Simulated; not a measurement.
# ThP: convergence with the k mesh

How much do the results for ThP depend on the k mesh?

Computed with an electronic-structure code (DFT PBEsol, with the methods named in each step, unless a step's input says otherwise).

### Step 1. The starting structure

It takes space group Fm-3m (No. 225, cubic). Conventional cell: a = 5.867 Å, b = 5.867 Å, c = 5.867 Å, α = 90.00°, β = 90.00°, γ = 90.00°. Th (site symmetry m-3m) is surrounded by 6 P at 2.93 Å. Around P (site symmetry m-3m) lie 6 Th at 2.93 Å.

As a file:

```
CELL_PARAMETERS angstrom
0.00000 2.93372 2.93372
2.93372 0.00000 2.93372
2.93372 2.93372 0.00000
ATOMIC_POSITIONS crystal
Th 0.50000 0.50000 0.50000
P 0.00000 0.00000 0.00000
```

The cell is one relaxed in the Materials Project, used as it stands.

Atoms are numbered in the order of the input: Th1, P2.

### Step 2. With k mesh [3, 3, 3]

Contents of input.yaml:

```yaml
crystal:
  lattice:
    - [0.0, 2.9337153651, 2.9337153651]
    - [2.9337153651, 0.0, 2.9337153651]
    - [2.9337153651, 2.9337153651, 0.0]
  atoms:
    - { symbol: Th, position: [0.5, 0.5, 0.5] }
    - { symbol: P, position: [0.0, 0.0, 0.0] }
kpoints:
  mp_grid: { grid: [3, 3, 3] }
scf:
  occupations: { method: fermi_dirac, width: 0.08 }
hamiltonian:
  xc: pbesol
  pseudopotentials: { kind: all_electron, lapw: { basis_error: 0.0005 } }
output:
  forces: true
  stress: true
  eigenvalues: true
```

Standard output (excerpt; [...] marks lines left out):

```text
LAPW: plane waves up to 6.779 Å⁻¹, error target 5.0e-4 eV per atom; small_component_spin mean_spin; P in spheres of 1.312 Å, 13 of its electrons in bands, Dirac shells []; Th in spheres of 1.622 Å, 30 of its electrons in bands, Dirac shells []
[...]
Pseudopotentials: kind: all_electron
Pseudopotential: Th, LAPW, valence charge 30, Koelling and Harmon's equation, gaussian nucleus
Pseudopotential: P, LAPW, valence charge 13, Koelling and Harmon's equation, gaussian nucleus
Functional definition: PBEsol
[...]
Crystal: 2 atoms, lattice volume = 50.499 Å³
Basis set: ecut = 175.0784621449515 eV, 283 PW (Γ), exchange–correlation at level 2
Bands: 26, of which v1, the nominal top of the filled ones, is band 22 counted from 1 (21 counted from 0)
Symmetry: 48 space group operations
Space group: Fm-3m (ITA 225), of the structure as read, at distance tolerance 3.7e-5 Å
k-points: 4 of 27
[...]
SCF iter   1: F=—  HF=-728421.857467 eV  |F-HF|=—  |Δ(HF+E_count)|=         —  Δρ=2.82e-2  dr2=8.63e-1  ethr=2.01e-3  ⟨swp⟩=2.0  Hψ=681  notcnv=0
[...]
the basis was enlarged: its passes take 182.1 KiB over the memory plan, 1 of 1 planned eigensolver slots
[...]
SCF iter  10: F=-728421.613662 eV  HF=-728421.613662 eV  |F-HF|=7.65e-8  |Δ(HF+E_count)|=   8.03e-9  Δρ=6.98e-6  dr2=5.70e-8  ethr=6.98e-10  ⟨swp⟩=3.0  Hψ=332  notcnv=0
[...]
SCF converged after 10 iterations
Free energy (F): -728421.613662 eV
[...]
E sigma→0 (E₀):  -728421.578386 eV
Entropy (-TS):   -0.070553 eV (-35.276 meV/atom)
Fermi energy:    16.798495 eV
[...]
--- Forces (eV/Å), atoms counted from 1 ---
  atom   1  Th     0.00000000     0.00000000     0.00000000
  atom   2  P     -0.00000000     0.00000000     0.00000000
[...]
--- Stress (GPa, compression-positive) ---
       -2.842528      -0.000000       0.000000
       -0.000000      -2.842528      -0.000000
        0.000000      -0.000000      -2.842528
  P = ⅓ Tr σ = -2.8425 GPa (-28.425 kbar)
--- Band table (eV) ---
  k-point 0: bands = ["-258.9752", "-166.7211", "-166.7211", "-166.7211", "-150.7818", "-101.5153", "-101.5153", "-101.5153", "-67.3699", "-67.3699", "-67.3699", "-67.3644", "-67.3644", "-22.9967", "-0.6725", "-0.6725", "-0.6725", "5.5879", "14.9547", "14.9547", "14.9547", "16.7298", [...]
[...]
```

Wall time 2.4 s (1 thread, shared host).

In short: pressure -2.84 GPa; no gap.

### Step 3. With k mesh [3, 3, 3], PAW files

input.yaml: that of step 2 with these lines changed.

```diff
@@ -14,3 +14,3 @@
   xc: pbesol
-  pseudopotentials: { kind: all_electron, lapw: { basis_error: 0.0005 } }
+  pseudopotentials: { kind: paw }
 output:
@@ -19 +19,2 @@
   eigenvalues: true
+  efg: { contact_densities: true }
```

Standard output (excerpt; [...] marks lines left out):

```text
Th: output.efg is read without spin–orbit coupling, which moves field gradients at and beside such atoms by some per cent and up to a factor of two; PAW files take it under magnetization.noncollinear and magnetization.spin_orbit
[...]
Pseudopotentials: kind: paw
Pseudopotential: Th, paw, valence charge 12, recommended cutoff 420 eV (normal)
Pseudopotential: P, paw, valence charge 5, recommended cutoff 420 eV (normal)
[... 1 set-up line as earlier in the session ...]
[...]
Crystal: 2 atoms, lattice volume = 50.499 Å³
Basis set: ecut = 420 eV, 965 PW (Γ), exchange–correlation on 60×60×60 points (8 copies of the dense FFT grid, shifted against one another)
Bands: 13, of which v1, the nominal top of the filled ones, is band 9 counted from 1 (8 counted from 0)
[... 2 set-up lines as earlier in the session ...]
k-points: 4 of 27
[...]
Fermi energy:    12.976747 eV
[...]
--- Forces (eV/Å), atoms counted from 1 ---
  atom   1  Th     0.00000000     0.00000000    -0.00000000
  atom   2  P     -0.00000000     0.00000000    -0.00000000
[...]
--- Stress (GPa, compression-positive) ---
       -2.887971      -0.000000       0.000000
       -0.000000      -2.887971       0.000000
        0.000000       0.000000      -2.887971
  P = ⅓ Tr σ = -2.8880 GPa (-28.880 kbar)
--- PAW observables at the nuclei: V_zz in 10²¹ V/m², potentials from the cell's mean, atoms counted from 1 ---
  atom   1  Th V_zz =    +0.000000   η = 0.0000   by run symmetry: forbidden
            electrostatic potential = -20418.065523 V   contact ρ = 31035246.704885 e/Å³
  atom   2  P  V_zz =    +0.000000   η = 0.0000   by run symmetry: forbidden
            electrostatic potential = -1502.603394 V   contact ρ = 15961.461605 e/Å³
--- Band table (eV) ---
  k-point 0: bands = ["-26.8259", "-4.4957", "-4.4957", "-4.4957", "1.7685", "11.1341", "11.1341", "11.1341", "12.9100", "12.9100", "12.9100", "14.0055", "14.0249"]
[...]
```

Run time: 3.1 s. Hardware: 1 thread, shared host.

Read from it: pressure -2.89 GPa; no gap.

### Step 4. With k mesh [6, 6, 6]

input.yaml: that of step 3 with these lines changed.

```diff
@@ -9,3 +9,3 @@
 kpoints:
-  mp_grid: { grid: [3, 3, 3] }
+  mp_grid: { grid: [6, 6, 6] }
 scf:
@@ -14,3 +14,3 @@
   xc: pbesol
-  pseudopotentials: { kind: paw }
+  pseudopotentials: { kind: all_electron, lapw: { basis_error: 0.0005 } }
 output:
@@ -19,2 +19 @@
   eigenvalues: true
-  efg: { contact_densities: true }
```

Standard output (excerpt; [...] marks lines left out):

```text
LAPW: plane waves up to 6.779 Å⁻¹, error target 5.0e-4 eV per atom; small_component_spin mean_spin; P in spheres of 1.312 Å, 13 of its electrons in bands, Dirac shells []; Th in spheres of 1.622 Å, 30 of its electrons in bands, Dirac shells []
[...]
[... 4 set-up lines as earlier in the session ...]
[...]
Crystal: 2 atoms, lattice volume = 50.499 Å³
Basis set: ecut = 175.0784621449515 eV, 283 PW (Γ), exchange–correlation at level 2
Bands: 26, of which v1, the nominal top of the filled ones, is band 22 counted from 1 (21 counted from 0)
[... 2 set-up lines as earlier in the session ...]
k-points: 16 of 216
[...]
the basis was enlarged: its passes take 182.1 KiB over the memory plan, 1 of 1 planned eigensolver slots
[...]
SCF iter  10: F=-728421.766925 eV  HF=-728421.766925 eV  |F-HF|=6.19e-8  |Δ(HF+E_count)|=   1.22e-8  Δρ=6.47e-6  dr2=4.76e-8  ethr=8.59e-10  ⟨swp⟩=2.2  Hψ=1309  notcnv=0
[...]
SCF converged after 10 iterations
Free energy (F): -728421.766925 eV
[...]
E sigma→0 (E₀):  -728421.757586 eV
Entropy (-TS):   -0.018679 eV (-9.340 meV/atom)
Fermi energy:    16.639993 eV
[...]
--- Forces (eV/Å), atoms counted from 1 ---
  atom   1  Th     0.00000000    -0.00000000    -0.00000000
  atom   2  P     -0.00000000     0.00000000     0.00000000
[...]
--- Stress (GPa, compression-positive) ---
       -3.718799       0.000000      -0.000000
        0.000000      -3.718799       0.000000
       -0.000000       0.000000      -3.718799
  P = ⅓ Tr σ = -3.7188 GPa (-37.188 kbar)
--- Band table (eV; the first three rows and the last of 16) ---
[... band rows left out ...]
[...]
```

Run time: 4.9 s. Hardware: 1 thread, shared host.

Read from it: pressure -3.72 GPa; no gap.

### Step 5. With k mesh [6, 6, 6], PAW files

input.yaml: that of step 4 with these lines changed.

```diff
@@ -14,3 +14,3 @@
   xc: pbesol
-  pseudopotentials: { kind: all_electron, lapw: { basis_error: 0.0005 } }
+  pseudopotentials: { kind: paw }
 output:
@@ -19 +19,2 @@
   eigenvalues: true
+  efg: { contact_densities: true }
```

Standard output (excerpt; [...] marks lines left out):

```text
Th: output.efg is read without spin–orbit coupling, which moves field gradients at and beside such atoms by some per cent and up to a factor of two; PAW files take it under magnetization.noncollinear and magnetization.spin_orbit
[...]
[... 4 set-up lines as earlier in the session ...]
[...]
Crystal: 2 atoms, lattice volume = 50.499 Å³
Basis set: ecut = 420 eV, 965 PW (Γ), exchange–correlation on 60×60×60 points (8 copies of the dense FFT grid, shifted against one another)
Bands: 13, of which v1, the nominal top of the filled ones, is band 9 counted from 1 (8 counted from 0)
[... 2 set-up lines as earlier in the session ...]
k-points: 16 of 216
[...]
--- Forces (eV/Å), atoms counted from 1 ---
  atom   1  Th     0.00000000     0.00000000    -0.00000000
  atom   2  P     -0.00000000     0.00000000     0.00000000
[...]
--- Stress (GPa, compression-positive) ---
       -3.768937      -0.000000       0.000000
        0.000000      -3.768937      -0.000000
        0.000000      -0.000000      -3.768937
  P = ⅓ Tr σ = -3.7689 GPa (-37.689 kbar)
--- PAW observables at the nuclei: V_zz in 10²¹ V/m², potentials from the cell's mean, atoms counted from 1 ---
  atom   1  Th V_zz =    +0.000000   η = 0.0000   by run symmetry: forbidden
            electrostatic potential = -20417.964951 V   contact ρ = 31035256.266095 e/Å³
  atom   2  P  V_zz =    -0.000000   η = 0.0000   by run symmetry: forbidden
            electrostatic potential = -1502.614797 V   contact ρ = 15961.844234 e/Å³
--- Band table (eV; the first three rows and the last of 16) ---
  k-point 0: bands = ["-26.8726", "-4.5297", "-4.5297", "-4.5297", "1.7669", "11.1240", "11.1240", "11.1240", "12.9044", "12.9044", "12.9044", "13.9714", "14.0127"]
[...]
```

It took 3.6 s on 1 thread, shared host.

This run gives: pressure -3.77 GPa; no gap.

### Step 6. With k mesh [8, 8, 8]

input.yaml: that of step 5 with these lines changed.

```diff
@@ -9,3 +9,3 @@
 kpoints:
-  mp_grid: { grid: [6, 6, 6] }
+  mp_grid: { grid: [8, 8, 8] }
 scf:
@@ -14,3 +14,3 @@
   xc: pbesol
-  pseudopotentials: { kind: paw }
+  pseudopotentials: { kind: all_electron, lapw: { basis_error: 0.0005 } }
 output:
@@ -19,2 +19 @@
   eigenvalues: true
-  efg: { contact_densities: true }
```

Standard output (excerpt; [...] marks lines left out):

```text
LAPW: plane waves up to 6.779 Å⁻¹, error target 5.0e-4 eV per atom; small_component_spin mean_spin; P in spheres of 1.312 Å, 13 of its electrons in bands, Dirac shells []; Th in spheres of 1.622 Å, 30 of its electrons in bands, Dirac shells []
[...]
[... 4 set-up lines as earlier in the session ...]
[...]
Crystal: 2 atoms, lattice volume = 50.499 Å³
Basis set: ecut = 175.0784621449515 eV, 283 PW (Γ), exchange–correlation at level 2
Bands: 26, of which v1, the nominal top of the filled ones, is band 22 counted from 1 (21 counted from 0)
[... 2 set-up lines as earlier in the session ...]
k-points: 29 of 512
[...]
the basis was enlarged: its passes take 182.1 KiB over the memory plan, 1 of 1 planned eigensolver slots
[...]
SCF iter  10: F=-728421.756306 eV  HF=-728421.756306 eV  |F-HF|=5.80e-8  |Δ(HF+E_count)|=   1.22e-8  Δρ=6.29e-6  dr2=4.50e-8  ethr=8.33e-10  ⟨swp⟩=2.2  Hψ=2378  notcnv=0
[...]
SCF converged after 10 iterations
Free energy (F): -728421.756306 eV
[...]
E sigma→0 (E₀):  -728421.741498 eV
Entropy (-TS):   -0.029616 eV (-14.808 meV/atom)
Fermi energy:    16.554309 eV
[...]
--- Forces (eV/Å), atoms counted from 1 ---
  atom   1  Th     0.00000000    -0.00000000     0.00000000
  atom   2  P     -0.00000000    -0.00000000    -0.00000000
[...]
--- Stress (GPa, compression-positive) ---
       -3.710415       0.000000       0.000000
        0.000000      -3.710415      -0.000000
        0.000000      -0.000000      -3.710415
  P = ⅓ Tr σ = -3.7104 GPa (-37.104 kbar)
--- Band table (eV; the first three rows and the last of 29) ---
[... band rows left out ...]
[...]
```

It took 7.7 s on 1 thread, shared host.

In short: pressure -3.71 GPa; no gap.

### Step 7. With k mesh [8, 8, 8], PAW files

input.yaml: that of step 6 with these lines changed.

```diff
@@ -14,3 +14,3 @@
   xc: pbesol
-  pseudopotentials: { kind: all_electron, lapw: { basis_error: 0.0005 } }
+  pseudopotentials: { kind: paw }
 output:
@@ -19 +19,2 @@
   eigenvalues: true
+  efg: { contact_densities: true }
```

Standard output (excerpt; [...] marks lines left out):

```text
Th: output.efg is read without spin–orbit coupling, which moves field gradients at and beside such atoms by some per cent and up to a factor of two; PAW files take it under magnetization.noncollinear and magnetization.spin_orbit
[...]
[... 4 set-up lines as earlier in the session ...]
[...]
Crystal: 2 atoms, lattice volume = 50.499 Å³
Basis set: ecut = 420 eV, 965 PW (Γ), exchange–correlation on 60×60×60 points (8 copies of the dense FFT grid, shifted against one another)
Bands: 13, of which v1, the nominal top of the filled ones, is band 9 counted from 1 (8 counted from 0)
[... 2 set-up lines as earlier in the session ...]
k-points: 29 of 512
[...]
--- Forces (eV/Å), atoms counted from 1 ---
  atom   1  Th     0.00000000     0.00000000     0.00000000
  atom   2  P     -0.00000000     0.00000000    -0.00000000
[...]
--- Stress (GPa, compression-positive) ---
       -3.760619      -0.000000      -0.000000
        0.000000      -3.760619       0.000000
       -0.000000       0.000000      -3.760619
  P = ⅓ Tr σ = -3.7606 GPa (-37.606 kbar)
--- PAW observables at the nuclei: V_zz in 10²¹ V/m², potentials from the cell's mean, atoms counted from 1 ---
  atom   1  Th V_zz =    -0.000000   η = 0.0000   by run symmetry: forbidden
            electrostatic potential = -20417.970938 V   contact ρ = 31035258.835110 e/Å³
  atom   2  P  V_zz =    -0.000000   η = 0.0000   by run symmetry: forbidden
            electrostatic potential = -1502.591443 V   contact ρ = 15961.909945 e/Å³
--- Band table (eV; the first three rows and the last of 29) ---
  k-point 0: bands = ["-26.8689", "-4.5266", "-4.5266", "-4.5266", "1.7596", "11.1190", "11.1190", "11.1190", "12.9050", "12.9050", "12.9050", "13.9745", "14.0123"]
[...]
```

Wall time 4.2 s (1 thread, shared host).

This run gives: pressure -3.76 GPa; no gap.

### Step 8. With k mesh [15, 15, 15]

input.yaml: that of step 7 with these lines changed.

```diff
@@ -9,3 +9,3 @@
 kpoints:
-  mp_grid: { grid: [8, 8, 8] }
+  mp_grid: { grid: [15, 15, 15] }
 scf:
@@ -14,3 +14,3 @@
   xc: pbesol
-  pseudopotentials: { kind: paw }
+  pseudopotentials: { kind: all_electron, lapw: { basis_error: 0.0005 } }
 output:
@@ -19,2 +19 @@
   eigenvalues: true
-  efg: { contact_densities: true }
```

Standard output (excerpt; [...] marks lines left out):

```text
LAPW: plane waves up to 6.779 Å⁻¹, error target 5.0e-4 eV per atom; small_component_spin mean_spin; P in spheres of 1.312 Å, 13 of its electrons in bands, Dirac shells []; Th in spheres of 1.622 Å, 30 of its electrons in bands, Dirac shells []
[...]
[... 4 set-up lines as earlier in the session ...]
[...]
Crystal: 2 atoms, lattice volume = 50.499 Å³
Basis set: ecut = 175.0784621449515 eV, 283 PW (Γ), exchange–correlation at level 2
Bands: 26, of which v1, the nominal top of the filled ones, is band 22 counted from 1 (21 counted from 0)
[... 2 set-up lines as earlier in the session ...]
k-points: 120 of 3375
[...]
the basis was enlarged: its passes take 182.1 KiB over the memory plan, 1 of 1 planned eigensolver slots
[...]
SCF iter  10: F=-728421.758723 eV  HF=-728421.758723 eV  |F-HF|=5.89e-8  |Δ(HF+E_count)|=   1.20e-8  Δρ=6.36e-6  dr2=4.59e-8  ethr=8.36e-10  ⟨swp⟩=2.3  Hψ=9841  notcnv=0
[...]
SCF converged after 10 iterations
Free energy (F): -728421.758723 eV
[...]
E sigma→0 (E₀):  -728421.746407 eV
Entropy (-TS):   -0.024631 eV (-12.316 meV/atom)
Fermi energy:    16.564766 eV
[...]
--- Forces (eV/Å), atoms counted from 1 ---
  atom   1  Th     0.00000000    -0.00000000     0.00000000
  atom   2  P     -0.00000000    -0.00000000    -0.00000000
[...]
--- Stress (GPa, compression-positive) ---
       -3.751329      -0.000000       0.000000
       -0.000000      -3.751329      -0.000000
        0.000000      -0.000000      -3.751329
  P = ⅓ Tr σ = -3.7513 GPa (-37.513 kbar)
--- Band table (eV; the first three rows and the last of 120) ---
[... band rows left out ...]
[...]
```

Wall time 27 s (1 thread, shared host).

Result: pressure -3.75 GPa; no gap.

### Step 9. With k mesh [15, 15, 15], PAW files

input.yaml: that of step 8 with these lines changed.

```diff
@@ -14,3 +14,3 @@
   xc: pbesol
-  pseudopotentials: { kind: all_electron, lapw: { basis_error: 0.0005 } }
+  pseudopotentials: { kind: paw }
 output:
@@ -19 +19,2 @@
   eigenvalues: true
+  efg: { contact_densities: true }
```

Standard output (excerpt; [...] marks lines left out):

```text
Th: output.efg is read without spin–orbit coupling, which moves field gradients at and beside such atoms by some per cent and up to a factor of two; PAW files take it under magnetization.noncollinear and magnetization.spin_orbit
[...]
[... 4 set-up lines as earlier in the session ...]
[...]
Crystal: 2 atoms, lattice volume = 50.499 Å³
Basis set: ecut = 420 eV, 965 PW (Γ), exchange–correlation on 60×60×60 points (8 copies of the dense FFT grid, shifted against one another)
Bands: 13, of which v1, the nominal top of the filled ones, is band 9 counted from 1 (8 counted from 0)
[... 2 set-up lines as earlier in the session ...]
k-points: 120 of 3375
[...]
--- Forces (eV/Å), atoms counted from 1 ---
  atom   1  Th     0.00000000    -0.00000000    -0.00000000
  atom   2  P     -0.00000000     0.00000000     0.00000000
[...]
--- Stress (GPa, compression-positive) ---
       -3.801606       0.000000      -0.000000
        0.000000      -3.801606      -0.000000
        0.000000      -0.000000      -3.801606
  P = ⅓ Tr σ = -3.8016 GPa (-38.016 kbar)
--- PAW observables at the nuclei: V_zz in 10²¹ V/m², potentials from the cell's mean, atoms counted from 1 ---
  atom   1  Th V_zz =    -0.000000   η = 0.0000   by run symmetry: forbidden
            electrostatic potential = -20417.961637 V   contact ρ = 31035258.977249 e/Å³
  atom   2  P  V_zz =    -0.000000   η = 0.0000   by run symmetry: forbidden
            electrostatic potential = -1502.588992 V   contact ρ = 15961.918224 e/Å³
--- Band table (eV; the first three rows and the last of 120) ---
  k-point 0: bands = ["-26.8729", "-4.5293", "-4.5293", "-4.5293", "1.7591", "11.1179", "11.1179", "11.1179", "12.9046", "12.9046", "12.9046", "13.9717", "14.0114"]
[...]
```

It took 7.2 s on 1 thread, shared host.

In short: pressure -3.80 GPa; no gap.

### Step 10. The sweep in one table

| k mesh | energy from the last row of the method (meV/atom) | pressure (GPa) | SCF cycles, all passes | time |
| --- | --- | --- | --- | --- |
| 3×3×3, LAPW | 84.01 | -2.84 | 10 | 2.4 s |
| 3×3×3, PAW | 83.98 | -2.89 | 6 | 3.1 s |
| 6×6×6, LAPW | -5.59 | -3.72 | 10 | 4.9 s |
| 6×6×6, PAW | -5.59 | -3.77 | 6 | 3.6 s |
| 8×8×8, LAPW | 2.45 | -3.71 | 10 | 7.7 s |
| 8×8×8, PAW | 2.43 | -3.76 | 6 | 4.2 s |
| 15×15×15, LAPW | 0.00 | -3.75 | 10 | 27 s |
| 15×15×15, PAW | 0.00 | -3.80 | 6 | 7.2 s |

Energies are those extrapolated to zero smearing.

### Step 11. Summary of results

| quantity | value |
| --- | --- |
| energy error of the loosest run (LAPW) | 84.0 meV/atom |
| within 1 meV/atom from | no run before the tightest |
| pressure, lowest to highest (LAPW) | -3.75 to -2.84 GPa |

**Reading.** At the loosest setting in the table the energy misses the tightest run by 84.0 meV/atom; even the run before the tightest is more than 1 meV/atom away, so the sweep hasn't shown convergence. Without a gap the Fermi surface must be resolved, so the energy converges slowly and unevenly with the mesh. The pressure spans 0.91 GPa (LAPW). The tightest run took 27 s against 2.4 s for the loosest. Spin-orbit coupling is left out, though the cell holds Th; in elements this heavy it can shift bands and gaps by tenths of an eV.
